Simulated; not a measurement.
# SrRu2As2 (I4/mmm): equation of state

One table from this session's results is given with a row withheld; the runs are named, their logs left out.

Program: an electronic-structure code. Level of theory: DFT r²SCAN, scalar-relativistic, plane waves, PAW. These are calculated values, not measurements.

**The structure to begin with**

The structure is tetragonal, space group I4/mmm (No. 139). Conventional cell: a = 4.169 Å, b = 4.169 Å, c = 11.436 Å, α = 90.00°, β = 90.00°, γ = 90.00°. Around Sr (site symmetry 4/mmm) lie 8 As at 3.37 Å and 8 Ru at 3.54 Å. As (site symmetry 4mm) has 4 Ru at 2.41 Å and 4 Sr at 3.37 Å as nearest neighbours. Ru (site symmetry -4m2) has 4 As at 2.41 Å as nearest neighbours.

As a file:

```
CELL_PARAMETERS angstrom
-2.08426 2.08426 5.71779
2.08426 -2.08426 5.71779
2.08426 2.08426 -5.71779
ATOMIC_POSITIONS crystal
Sr 0.00000 0.00000 0.00000
As 0.64346 0.64346 0.00000
As 0.35654 0.35654 0.00000
Ru 0.25000 0.75000 0.50000
Ru 0.75000 0.25000 0.50000
```

This cell comes from an earlier session at r²SCAN: 19.871 Å³/atom at -0.05 GPa, on a 14×14×14 mesh.

Volume factors to run: 0.980, 1.020, 0.960, 1.040.

The first run:

input.yaml reads:

```yaml
crystal:
  lattice:
    - [-2.0702709565, 2.0702709565, 5.679418039]
    - [2.0702709565, -2.0702709565, 5.679418039]
    - [2.0702709565, 2.0702709565, -5.679418039]
  atoms:
    - { symbol: Sr, position: [0.0, 0.0, 0.0] }
    - { symbol: As, position: [0.6434604868, 0.6434604868, 0.0] }
    - { symbol: As, position: [0.3565395132, 0.3565395132, 0.0] }
    - { symbol: Ru, position: [0.25, 0.75, 0.5] }
    - { symbol: Ru, position: [0.75, 0.25, 0.5] }
basis:
  ecutwfc: 500
  ecutrho_ratio: 4
kpoints:
  mp_grid: { grid: [14, 14, 14] }
hamiltonian:
  xc: r2scan
scf:
  occupations: { method: gaussian, width: 0.05 }
output:
  forces: true
  stress: true
  eigenvalues: true
relax:
  f_tol: 0.01
  max_steps: 40
  cell: { stress_tol: 0.1, fix: [volume] }
```

The run is started by

```console
> dft run input.yaml --threads 4 --pin off --max-ram 10240MiB --backend cpu --events-out ev --progress --plain --runs-dir out
```

Among the steps run: At 0.980 of the relaxed volume; Scaling the volume by 1.020; Scaling the volume by 0.960; At 1.040 of the relaxed volume.

One of the session's tables, all rows but one given; the rest of the session is left out.

| volume (Å³/atom) | energy (meV/atom) | pressure (GPa) |
| --- | --- | --- |
| 19.076 | 7.38 | 3.14 |
| 19.474 | 1.72 | 1.47 |
| 19.871 | 0.00 | -0.05 |
| 20.269 | ? | ? |
| 20.666 | 7.17 | -2.78 |

**Question.** Estimate the row for volume (Å³/atom) = 20.269.

Worked estimate for «energy (meV/atom)». A straight line through the neighbours (19.871, 0.00) and (20.666, 7.17) gives 0.00 + (7.17 − 0.00) × (20.269 − 19.871) / (20.666 − 19.871) = 3.59; a parabola fitted to 3 rows on both sides gives 1.82.

The run gave: energy (meV/atom): 1.90; pressure (GPa): -1.48. In «energy (meV/atom)» the line misses by +1.69 and the parabola by -0.08.

volume (Å³/atom), energy (meV/atom) and a bar:
```
    19.08        7.4 ##############################
    19.47        1.7 #######
    19.87        0.0 
    20.27        1.9 ########
    20.67        7.2 #############################
```

Wall times with 5 atoms in the input, where recorded: r2SCAN fixed-volume relaxation (4 runs), 2.8 to 2.9 min each; r2SCAN single point, 3.2 min. They ran on 4 threads of Arm Neoverse V1. This isn't a like-for-like benchmark. The hosts were shared, so the times are rough. The program was a development build.
